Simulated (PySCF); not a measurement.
# C₃H₅AlF₂: core binding energies at several levels of theory, part 3 of 4

PySCF 2.14.0. Atoms count from 0. The steps go on from the part before.

## (7) X-ray photoelectron lines: HF, X2C

What the job is given:

```
{"job": {"kind": "xps", "xc": "HF"}, "charge": 0, "multiplicity": 1}
F     -0.091138     1.514684     0.678552
C     -1.249241     0.767784     0.524764
C     -1.094387    -0.448077    -0.001010
F     -2.187923    -1.191191    -0.167702
C      0.216464    -0.994466    -0.397231
Al     1.558963     0.467361    -0.103785
H     -2.139109     1.291506     0.863854
H      0.428512    -1.894629     0.206379
H      0.167181    -1.318895    -1.451436
H      2.492386     0.395133     1.181155
H      1.933194     1.382977    -1.349629
```

Method: delta-SCF UKS HF, pcX-2 on the ionised atom, pcseg-1 elsewhere, spin-free X2C.

Standard output:

```text
ground state, core basis on atom 0 (F), 144 functions
  cycle   1  E = -557.72485987  |g| = 6.52e-01
  cycle   2  E = -557.81354098  |g| = 3.41e-01
  cycle   3  E = -557.83494934  |g| = 7.55e-02
  cycle   4  E = -557.83656374  |g| = 1.89e-02
  cycle   5  E = -557.83668316  |g| = 4.28e-03
  cycle   6  E = -557.83669511  |g| = 1.34e-03
  cycle   7  E = -557.83669656  |g| = 5.64e-04
  cycle   8  E = -557.83669670  |g| = 1.47e-04
  E(ground) = -557.83669670 Eh
hole in F 1s of atom 0
  cycle   1  E = -531.43580054  |g| = 2.56e+00
  cycle   2  E = -532.10487617  |g| = 1.18e+00
  cycle   3  E = -532.33794140  |g| = 8.69e-02
  cycle   4  E = -532.34015283  |g| = 2.25e-02
  cycle   5  E = -532.34044102  |g| = 1.07e-02
  cycle   6  E = -532.34054099  |g| = 3.71e-03
  cycle   7  E = -532.34055263  |g| = 1.13e-03
  cycle   8  E = -532.34055413  |g| = 6.08e-04
  cycle   9  E = -532.34055488  |g| = 4.40e-04
  E(ion) = -532.34055488 Eh   <S^2> = 0.7616   hole on atom = 1.000   binding energy = 693.785 eV
ground state, core basis on atom 1 (C), 144 functions
  cycle   1  E = -557.78933531  |g| = 6.57e-02
  cycle   2  E = -557.78979442  |g| = 3.94e-02
  cycle   3  E = -557.79003192  |g| = 3.73e-03
  cycle   4  E = -557.79003787  |g| = 9.13e-04
  cycle   5  E = -557.79003843  |g| = 3.84e-04
  E(ground) = -557.79003843 Eh
hole in C 1s of atom 1
  cycle   1  E = -546.44300437  |g| = 1.49e+00
  cycle   2  E = -546.77042216  |g| = 8.56e-01
  cycle   3  E = -546.99954857  |g| = 1.45e-01
  cycle   4  E = -547.00841256  |g| = 4.80e-02
  cycle   5  E = -547.00981522  |g| = 2.21e-02
  cycle   6  E = -547.01070621  |g| = 1.31e-02
  cycle   7  E = -547.01114030  |g| = 8.22e-03
  cycle   8  E = -547.01138907  |g| = 5.05e-03
  cycle   9  E = -547.01149944  |g| = 1.93e-03
  cycle  10  E = -547.01151091  |g| = 7.57e-04
  cycle  11  E = -547.01151219  |g| = 2.80e-04
  E(ion) = -547.01151219 Eh   <S^2> = 0.8242   hole on atom = 1.000   binding energy = 293.299 eV
ground state, core basis on atom 2 (C), 144 functions
  cycle   1  E = -557.79343176  |g| = 3.65e-02
  cycle   2  E = -557.79363074  |g| = 1.07e-02
  cycle   3  E = -557.79365359  |g| = 5.01e-03
  cycle   4  E = -557.79365930  |g| = 6.37e-04
  cycle   5  E = -557.79365953  |g| = 2.54e-04
  E(ground) = -557.79365953 Eh
hole in C 1s of atom 2
  cycle   1  E = -546.42652160  |g| = 1.49e+00
  cycle   2  E = -546.68643779  |g| = 9.61e-01
  cycle   3  E = -546.97837404  |g| = 1.59e-01
  cycle   4  E = -546.99018920  |g| = 4.64e-02
  cycle   5  E = -546.99216122  |g| = 2.88e-02
  cycle   6  E = -546.99424622  |g| = 2.39e-02
  cycle   7  E = -546.99620987  |g| = 2.19e-02
  cycle   8  E = -546.99934207  |g| = 1.95e-02
  cycle   9  E = -547.00337656  |g| = 7.50e-03
  cycle  10  E = -547.00344336  |g| = 4.70e-03
  cycle  11  E = -547.00355764  |g| = 2.07e-03
  cycle  12  E = -547.00356236  |g| = 9.51e-04
  cycle  13  E = -547.00356544  |g| = 4.07e-04
  E(ion) = -547.00356544 Eh   <S^2> = 1.1685   hole on atom = 1.000   binding energy = 293.613 eV
ground state, core basis on atom 3 (F), 144 functions
  cycle   1  E = -557.83875888  |g| = 4.16e-02
  cycle   2  E = -557.83889871  |g| = 1.10e-02
  cycle   3  E = -557.83891713  |g| = 5.74e-03
  cycle   4  E = -557.83892236  |g| = 8.36e-04
  cycle   5  E = -557.83892277  |g| = 2.28e-04
  E(ground) = -557.83892277 Eh
hole in F 1s of atom 3
  cycle   1  E = -531.48244321  |g| = 2.56e+00
  cycle   2  E = -532.14214096  |g| = 1.18e+00
  cycle   3  E = -532.37797841  |g| = 9.30e-02
  cycle   4  E = -532.38066659  |g| = 2.73e-02
  cycle   5  E = -532.38103035  |g| = 1.17e-02
  cycle   6  E = -532.38116029  |g| = 4.49e-03
  cycle   7  E = -532.38118017  |g| = 1.84e-03
  cycle   8  E = -532.38118706  |g| = 1.38e-03
  cycle   9  E = -532.38119331  |g| = 1.33e-03
  cycle  10  E = -532.38119823  |g| = 1.33e-03
[... 30 cycles left out ...]
  cycle  41  E = -532.38102790  |g| = 1.10e-03
  cycle  42  E = -532.38102221  |g| = 9.58e-04
  cycle  43  E = -532.38101036  |g| = 1.26e-03
  cycle  44  E = -532.38101133  |g| = 1.28e-03
  cycle  45  E = -532.38112176  |g| = 1.63e-03
  cycle  46  E = -532.38100691  |g| = 1.56e-03
  cycle  47  E = -532.38091854  |g| = 1.80e-03
  cycle  48  E = -532.38085282  |g| = 2.17e-03
  cycle  49  E = -532.38096539  |g| = 1.48e-03
  cycle  50  E = -532.38091070  |g| = 1.71e-03
hole again with damping 0.5
  cycle   1  E = -531.48244321  |g| = 2.56e+00
  cycle   2  E = -532.14214096  |g| = 1.18e+00
  cycle   3  E = -532.36367126  |g| = 3.01e-01
  cycle   4  E = -532.37899573  |g| = 8.42e-02
  cycle   5  E = -532.38043636  |g| = 3.46e-02
  cycle   6  E = -532.38099244  |g| = 1.40e-02
  cycle   7  E = -532.38113834  |g| = 5.90e-03
  cycle   8  E = -532.38118074  |g| = 1.83e-03
  cycle   9  E = -532.38118734  |g| = 1.42e-03
  cycle  10  E = -532.38119302  |g| = 1.33e-03
[... 60 cycles left out ...]
  cycle  71  E = -532.38104926  |g| = 1.45e-03
  cycle  72  E = -532.38106575  |g| = 1.47e-03
  cycle  73  E = -532.38112090  |g| = 2.01e-03
  cycle  74  E = -532.38101586  |g| = 1.47e-03
  cycle  75  E = -532.38101321  |g| = 1.46e-03
  cycle  76  E = -532.38097951  |g| = 1.41e-03
  cycle  77  E = -532.38108795  |g| = 1.87e-03
  cycle  78  E = -532.38101628  |g| = 1.76e-03
  cycle  79  E = -532.38116650  |g| = 2.81e-03
  cycle  80  E = -532.38114229  |g| = 2.68e-03
hole again, all orbitals by overlap
  cycle   1  E = -531.48244321  |g| = 2.56e+00
  cycle   2  E = -532.14214096  |g| = 1.18e+00
  cycle   3  E = -532.36367126  |g| = 3.01e-01
  cycle   4  E = -532.37899573  |g| = 8.42e-02
  cycle   5  E = -532.38043636  |g| = 3.46e-02
  cycle   6  E = -532.38099244  |g| = 1.40e-02
  cycle   7  E = -532.38113834  |g| = 5.90e-03
  cycle   8  E = -532.38118074  |g| = 1.83e-03
  cycle   9  E = -532.38118734  |g| = 1.42e-03
  cycle  10  E = -532.38119302  |g| = 1.33e-03
[... 60 cycles left out ...]
  cycle  71  E = -532.38104926  |g| = 1.45e-03
  cycle  72  E = -532.38106575  |g| = 1.47e-03
  cycle  73  E = -532.38112090  |g| = 2.01e-03
  cycle  74  E = -532.38101586  |g| = 1.47e-03
  cycle  75  E = -532.38101321  |g| = 1.46e-03
  cycle  76  E = -532.38097951  |g| = 1.41e-03
  cycle  77  E = -532.38108795  |g| = 1.87e-03
  cycle  78  E = -532.38101628  |g| = 1.76e-03
  cycle  79  E = -532.38116650  |g| = 2.81e-03
  cycle  80  E = -532.38114229  |g| = 2.68e-03
  E(ion) = -532.38114229 Eh   <S^2> = 0.7653   hole on atom = 1.000   binding energy = 692.741 eV
ground state, core basis on atom 4 (C), 144 functions
  cycle   1  E = -557.78520019  |g| = 5.95e-02
  cycle   2  E = -557.78557752  |g| = 3.50e-02
  cycle   3  E = -557.78576476  |g| = 3.26e-03
  cycle   4  E = -557.78576816  |g| = 5.72e-04
  cycle   5  E = -557.78576837  |g| = 2.07e-04
  E(ground) = -557.78576837 Eh
hole in C 1s of atom 4
  cycle   1  E = -546.55926977  |g| = 1.50e+00
  cycle   2  E = -546.91892401  |g| = 7.67e-01
  cycle   3  E = -547.11347350  |g| = 1.07e-01
  cycle   4  E = -547.11822449  |g| = 2.68e-02
  cycle   5  E = -547.11871070  |g| = 1.49e-02
  cycle   6  E = -547.11906986  |g| = 7.98e-03
  cycle   7  E = -547.11922188  |g| = 3.40e-03
  cycle   8  E = -547.11925487  |g| = 2.31e-03
  cycle   9  E = -547.11927213  |g| = 2.16e-03
  cycle  10  E = -547.11928496  |g| = 2.17e-03
[... 30 cycles left out ...]
  cycle  41  E = -547.11891486  |g| = 2.14e-03
  cycle  42  E = -547.11899716  |g| = 2.49e-03
  cycle  43  E = -547.11899828  |g| = 2.51e-03
  cycle  44  E = -547.11900585  |g| = 2.61e-03
  cycle  45  E = -547.11891016  |g| = 2.11e-03
  cycle  46  E = -547.11885988  |g| = 1.96e-03
  cycle  47  E = -547.11876116  |g| = 1.85e-03
  cycle  48  E = -547.11893734  |g| = 1.88e-03
  cycle  49  E = -547.11924153  |g| = 3.20e-03
  cycle  50  E = -547.11931617  |g| = 3.79e-03
hole again with damping 0.5
  cycle   1  E = -546.55926977  |g| = 1.50e+00
  cycle   2  E = -546.91892401  |g| = 7.67e-01
  cycle   3  E = -547.11074159  |g| = 1.39e-01
  cycle   4  E = -547.11726892  |g| = 4.60e-02
  cycle   5  E = -547.11805137  |g| = 2.74e-02
  cycle   6  E = -547.11867849  |g| = 1.54e-02
  cycle   7  E = -547.11899679  |g| = 9.57e-03
  cycle   8  E = -547.11922242  |g| = 3.32e-03
  cycle   9  E = -547.11925818  |g| = 2.29e-03
  cycle  10  E = -547.11927388  |g| = 2.17e-03
[... 60 cycles left out ...]
  cycle  71  E = -547.11870373  |g| = 2.44e-03
  cycle  72  E = -547.11899365  |g| = 1.75e-03
  cycle  73  E = -547.11899592  |g| = 1.76e-03
  cycle  74  E = -547.11898338  |g| = 1.73e-03
  cycle  75  E = -547.11865938  |g| = 2.60e-03
  cycle  76  E = -547.11874441  |g| = 2.16e-03
  cycle  77  E = -547.11874301  |g| = 2.16e-03
  cycle  78  E = -547.11875342  |g| = 2.14e-03
  cycle  79  E = -547.11875756  |g| = 2.12e-03
  cycle  80  E = -547.11880000  |g| = 1.96e-03
hole again, all orbitals by overlap
  cycle   1  E = -546.55926977  |g| = 1.50e+00
  cycle   2  E = -546.91892401  |g| = 7.67e-01
  cycle   3  E = -547.11074159  |g| = 1.39e-01
  cycle   4  E = -547.11726892  |g| = 4.60e-02
  cycle   5  E = -547.11805137  |g| = 2.74e-02
  cycle   6  E = -547.11867849  |g| = 1.54e-02
  cycle   7  E = -547.11899679  |g| = 9.57e-03
  cycle   8  E = -547.11922242  |g| = 3.32e-03
  cycle   9  E = -547.11925818  |g| = 2.29e-03
  cycle  10  E = -547.11927388  |g| = 2.17e-03
[... 60 cycles left out ...]
  cycle  71  E = -547.11870373  |g| = 2.44e-03
  cycle  72  E = -547.11899365  |g| = 1.75e-03
  cycle  73  E = -547.11899592  |g| = 1.76e-03
  cycle  74  E = -547.11898338  |g| = 1.73e-03
  cycle  75  E = -547.11865938  |g| = 2.60e-03
  cycle  76  E = -547.11874441  |g| = 2.16e-03
  cycle  77  E = -547.11874301  |g| = 2.16e-03
  cycle  78  E = -547.11875342  |g| = 2.14e-03
  cycle  79  E = -547.11875756  |g| = 2.12e-03
  cycle  80  E = -547.11880000  |g| = 1.96e-03
  E(ion) = -547.11880000 Eh   <S^2> = 0.8120   hole on atom = 1.000   binding energy = 290.263 eV
ground state, core basis on atom 5 (Al), 155 functions
  cycle   1  E = -557.82684658  |g| = 6.36e-02
  cycle   2  E = -557.82704030  |g| = 8.01e-03
  cycle   3  E = -557.82705276  |g| = 3.77e-03
  cycle   4  E = -557.82705635  |g| = 7.02e-04
  cycle   5  E = -557.82705654  |g| = 2.09e-04
  E(ground) = -557.82705654 Eh
hole in Al 1s of atom 5
  cycle   1  E = -499.24202682  |g| = 3.96e+00
  cycle   2  E = -500.15531886  |g| = 9.46e-01
  cycle   3  E = -500.22713429  |g| = 5.79e-02
  cycle   4  E = -500.22787300  |g| = 1.45e-02
  cycle   5  E = -500.22797910  |g| = 6.46e-03
  cycle   6  E = -500.22801165  |g| = 2.12e-03
  cycle   7  E = -500.22802087  |g| = 1.17e-03
  cycle   8  E = -500.22802429  |g| = 5.13e-04
  cycle   9  E = -500.22802493  |g| = 2.34e-04
  E(ion) = -500.22802493 Eh   <S^2> = 0.7541   hole on atom = 1.000   binding energy = 1567.349 eV
hole in Al 2p of atom 5
  cycle   1  E = -554.63351798  |g| = 1.06e+00
  cycle   2  E = -554.88244825  |g| = 3.14e-01
  cycle   3  E = -554.89528629  |g| = 2.64e-02
  cycle   4  E = -554.89564163  |g| = 1.09e-02
  cycle   5  E = -554.89570844  |g| = 4.33e-03
  cycle   6  E = -554.89572812  |g| = 1.49e-03
  cycle   7  E = -554.89573260  |g| = 6.84e-04
  cycle   8  E = -554.89573358  |g| = 3.11e-04
  E(ion) = -554.89573358 Eh   <S^2> = 0.7524   hole on atom = 1.003   binding energy = 79.765 eV
  2p3/2 = 79.581 eV   2p1/2 = 79.984 eV
```

It took 1.9 min on 1 thread of Arm Neoverse V2, shared host; peak memory 0.56 GiB.

**What went wrong.** The run did not converge. Numbers from the part that failed are no properties of the molecule.

## (8) X-ray photoelectron lines: SCAN, X2C

Settings changed since step 7:

```diff
@@ -1,2 +1,2 @@
-{"job": {"kind": "xps", "xc": "HF"}, "charge": 0, "multiplicity": 1}
+{"job": {"kind": "xps", "basis": "pcX-1"}, "charge": 0, "multiplicity": 1}
 F     -0.091138     1.514684     0.678552
```

Method: delta-SCF UKS SCAN, pcX-1 on the ionised atom, pcseg-1 elsewhere, spin-free X2C.

Standard output:

```text
ground state, core basis on atom 0 (F), 123 functions
  cycle   1  E = -559.75470420  |g| = 5.98e-01
  cycle   2  E = -559.68890246  |g| = 8.45e-01
  cycle   3  E = -559.81722323  |g| = 1.57e-01
  cycle   4  E = -559.82184888  |g| = 6.32e-02
  cycle   5  E = -559.82277983  |g| = 2.03e-02
  cycle   6  E = -559.82285992  |g| = 7.54e-03
  cycle   7  E = -559.82287334  |g| = 1.31e-03
  cycle   8  E = -559.82287559  |g| = 6.77e-04
  cycle   9  E = -559.82287226  |g| = 2.44e-04
  E(ground) = -559.85275538 Eh
hole in F 1s of atom 0
  cycle   1  E = -533.39428914  |g| = 2.58e+00
  cycle   2  E = -531.50424416  |g| = 2.56e+00
  cycle   3  E = -532.20581950  |g| = 1.32e+00
  cycle   4  E = -534.09022206  |g| = 6.17e-01
  cycle   5  E = -534.24874792  |g| = 2.53e-01
  cycle   6  E = -534.27364589  |g| = 1.33e-01
  cycle   7  E = -534.28164603  |g| = 4.95e-02
  cycle   8  E = -534.28259826  |g| = 1.82e-02
  cycle   9  E = -534.28273077  |g| = 5.95e-03
  cycle  10  E = -534.28275035  |g| = 3.02e-03
  cycle  11  E = -534.28275471  |g| = 4.59e-04
  E(ion) = -534.31935193 Eh   <S^2> = 0.7568   hole on atom = 1.000   binding energy = 694.799 eV
ground state, core basis on atom 1 (C), 123 functions
  cycle   1  E = -559.82491004  |g| = 3.35e-02
  cycle   2  E = -559.82448073  |g| = 5.10e-02
  cycle   3  E = -559.82505181  |g| = 1.41e-02
  cycle   4  E = -559.82510300  |g| = 3.73e-03
  cycle   5  E = -559.82510543  |g| = 7.36e-04
  cycle   6  E = -559.82510414  |g| = 2.81e-04
  E(ground) = -559.85308848 Eh
hole in C 1s of atom 1
  cycle   1  E = -548.48109772  |g| = 1.50e+00
  cycle   2  E = -545.54783244  |g| = 2.56e+00
  cycle   3  E = -548.68391901  |g| = 9.24e-01
  cycle   4  E = -548.95999876  |g| = 4.76e-01
  cycle   5  E = -549.03863058  |g| = 1.43e-01
  cycle   6  E = -549.04528768  |g| = 4.72e-02
  cycle   7  E = -549.04650572  |g| = 1.02e-02
  cycle   8  E = -549.04656318  |g| = 3.16e-03
  cycle   9  E = -549.04657056  |g| = 2.34e-03
  cycle  10  E = -549.04657372  |g| = 1.21e-03
  cycle  11  E = -549.04657585  |g| = 6.65e-04
  cycle  12  E = -549.04657664  |g| = 2.42e-04
  E(ion) = -549.07608245 Eh   <S^2> = 0.7788   hole on atom = 1.000   binding energy = 293.257 eV
ground state, core basis on atom 2 (C), 123 functions
  cycle   1  E = -559.82429496  |g| = 4.70e-02
  cycle   2  E = -559.82268161  |g| = 9.01e-02
  cycle   3  E = -559.82472335  |g| = 1.20e-02
  cycle   4  E = -559.82475133  |g| = 6.69e-03
  cycle   5  E = -559.82475932  |g| = 1.18e-03
  cycle   6  E = -559.82475966  |g| = 3.52e-04
  E(ground) = -559.85258622 Eh
hole in C 1s of atom 2
  cycle   1  E = -548.46544252  |g| = 1.51e+00
  cycle   2  E = -542.88694697  |g| = 3.00e+00
  cycle   3  E = -548.61567949  |g| = 8.98e-01
  cycle   4  E = -548.92782695  |g| = 5.30e-01
  cycle   5  E = -549.01892570  |g| = 1.68e-01
  cycle   6  E = -549.02354351  |g| = 1.05e-01
  cycle   7  E = -549.02918014  |g| = 1.90e-02
  cycle   8  E = -549.02948652  |g| = 9.07e-03
  cycle   9  E = -549.02964177  |g| = 6.14e-03
  cycle  10  E = -549.02976081  |g| = 3.78e-03
  cycle  11  E = -549.02981892  |g| = 1.98e-03
  cycle  12  E = -549.02982666  |g| = 9.28e-04
  cycle  13  E = -549.02982733  |g| = 7.79e-04
  cycle  14  E = -549.02982856  |g| = 1.60e-04
  E(ion) = -549.05866747 Eh   <S^2> = 0.8525   hole on atom = 1.000   binding energy = 293.717 eV
ground state, core basis on atom 3 (F), 123 functions
  cycle   1  E = -559.82096319  |g| = 4.28e-02
  cycle   2  E = -559.82038596  |g| = 5.61e-02
  cycle   3  E = -559.82110759  |g| = 1.86e-02
  cycle   4  E = -559.82117966  |g| = 9.19e-03
  cycle   5  E = -559.82119941  |g| = 1.58e-03
  cycle   6  E = -559.82119982  |g| = 3.62e-04
  E(ground) = -559.85085315 Eh
hole in F 1s of atom 3
  cycle   1  E = -533.44275344  |g| = 2.57e+00
  cycle   2  E = -531.49432626  |g| = 2.60e+00
  cycle   3  E = -533.44765804  |g| = 1.17e+00
  cycle   4  E = -534.20263760  |g| = 5.13e-01
  cycle   5  E = -534.29566381  |g| = 2.46e-01
  cycle   6  E = -534.32368389  |g| = 7.65e-02
  cycle   7  E = -534.32665577  |g| = 1.33e-02
  cycle   8  E = -534.32673913  |g| = 5.99e-03
  cycle   9  E = -534.32675797  |g| = 1.75e-03
  cycle  10  E = -534.32676028  |g| = 1.01e-03
  cycle  11  E = -534.32676139  |g| = 6.97e-04
  cycle  12  E = -534.32676386  |g| = 4.48e-04
  E(ion) = -534.36275954 Eh   <S^2> = 0.7578   hole on atom = 1.000   binding energy = 693.566 eV
ground state, core basis on atom 4 (C), 123 functions
  cycle   1  E = -559.82416637  |g| = 3.88e-02
  cycle   2  E = -559.82386540  |g| = 5.24e-02
  cycle   3  E = -559.82441455  |g| = 9.62e-03
  cycle   4  E = -559.82443013  |g| = 6.68e-03
  cycle   5  E = -559.82443993  |g| = 1.05e-03
  cycle   6  E = -559.82443942  |g| = 2.79e-04
  E(ground) = -559.85219912 Eh
hole in C 1s of atom 4
  cycle   1  E = -548.58454775  |g| = 1.51e+00
  cycle   2  E = -547.89372367  |g| = 1.81e+00
  cycle   3  E = -549.06685211  |g| = 4.36e-01
  cycle   4  E = -549.09914369  |g| = 3.29e-01
  cycle   5  E = -549.14940075  |g| = 7.95e-02
  cycle   6  E = -549.15163122  |g| = 4.42e-02
  cycle   7  E = -549.15232486  |g| = 7.64e-03
  cycle   8  E = -549.15235561  |g| = 2.86e-03
  cycle   9  E = -549.15236494  |g| = 1.64e-03
  cycle  10  E = -549.15236737  |g| = 1.25e-03
  cycle  11  E = -549.15237072  |g| = 6.34e-04
  cycle  12  E = -549.15237233  |g| = 3.93e-04
  E(ion) = -549.18009676 Eh   <S^2> = 0.7674   hole on atom = 1.000   binding energy = 290.403 eV
ground state, core basis on atom 5 (Al), 135 functions
  cycle   1  E = -559.89918022  |g| = 1.57e-01
  cycle   2  E = -559.89902351  |g| = 5.63e-02
  cycle   3  E = -559.89902965  |g| = 4.65e-02
  cycle   4  E = -559.89954951  |g| = 1.47e-02
  cycle   5  E = -559.89959203  |g| = 5.14e-03
  cycle   6  E = -559.89959748  |g| = 9.38e-04
  cycle   7  E = -559.89959796  |g| = 1.22e-04
  E(ground) = -559.89056341 Eh
hole in Al 1s of atom 5
  cycle   1  E = -501.31861618  |g| = 3.97e+00
  cycle   2  E = -500.44940866  |g| = 2.25e+00
  cycle   3  E = -497.73485538  |g| = 2.43e+00
  cycle   4  E = -502.20415258  |g| = 4.34e-01
  cycle   5  E = -502.26950775  |g| = 3.12e-01
  cycle   6  E = -502.30840667  |g| = 1.11e-01
  cycle   7  E = -502.31319317  |g| = 3.66e-02
  cycle   8  E = -502.31354853  |g| = 2.82e-02
  cycle   9  E = -502.31391353  |g| = 6.04e-03
  cycle  10  E = -502.31393175  |g| = 1.86e-03
  cycle  11  E = -502.31393399  |g| = 5.41e-04
  cycle  12  E = -502.31393339  |g| = 3.13e-04
  E(ion) = -502.30965502 Eh   <S^2> = 0.7520   hole on atom = 1.000   binding energy = 1566.856 eV
hole in Al 2p of atom 5
  cycle   1  E = -556.65213604  |g| = 1.06e+00
  cycle   2  E = -555.53055109  |g| = 1.33e+00
  cycle   3  E = -556.64906443  |g| = 7.14e-01
  cycle   4  E = -556.89505388  |g| = 1.98e-01
  cycle   5  E = -556.91101414  |g| = 1.77e-01
  cycle   6  E = -556.92117085  |g| = 4.46e-02
  cycle   7  E = -556.92185518  |g| = 2.72e-02
  cycle   8  E = -556.92225177  |g| = 6.61e-03
  cycle   9  E = -556.92227135  |g| = 2.07e-03
  cycle  10  E = -556.92227323  |g| = 7.47e-04
  cycle  11  E = -556.92227398  |g| = 2.76e-04
  E(ion) = -556.92093186 Eh   <S^2> = 0.7508   hole on atom = 1.003   binding energy = 80.808 eV
  2p3/2 = 80.337 eV   2p1/2 = 80.909 eV
```

It took 35 s on 1 thread of Arm Neoverse V2, shared host; peak memory 0.56 GiB.

The holes in one table. −ε is the ground-state orbital energy:

```csv
hole,stands for,environment,ΔSCF (eV; 2p as the shell's mean),−ε (eV),⟨S²⟩
F1s on F0,F0,vinylic fluorine,694.80,668.6,0.757
C1s on C1,C1,alkene CH bonded to F,293.26,276.3,0.779
C1s on C2,C2,fully substituted alkene carbon bonded to F,293.72 (doubtful),276.7,0.853
F1s on F3,F3,vinylic fluorine,693.57,667.3,0.758
C1s on C4,C4,allylic sp3 CH2 bonded to Al,290.40,273.5,0.767
Al1s on Al5,Al5,"aluminium bonded to C, 2 H",1566.86,1518.0,0.752
Al2p on Al5,Al5,"aluminium bonded to C, 2 H",80.53,70.6,0.751
```

Doubtful: the ion did not converge, its hole moved, or its ⟨S²⟩ is well above 0.75.

With the spin-orbit splitting: Al5 2p3/2 80.34, 2p1/2 80.91 eV. The table gives each 2p level as the mean over the whole 2p shell (two parts 2p3/2, one part 2p1/2), which differs a little from the single hole in the log.

(Part 3 of 4 ends here.)
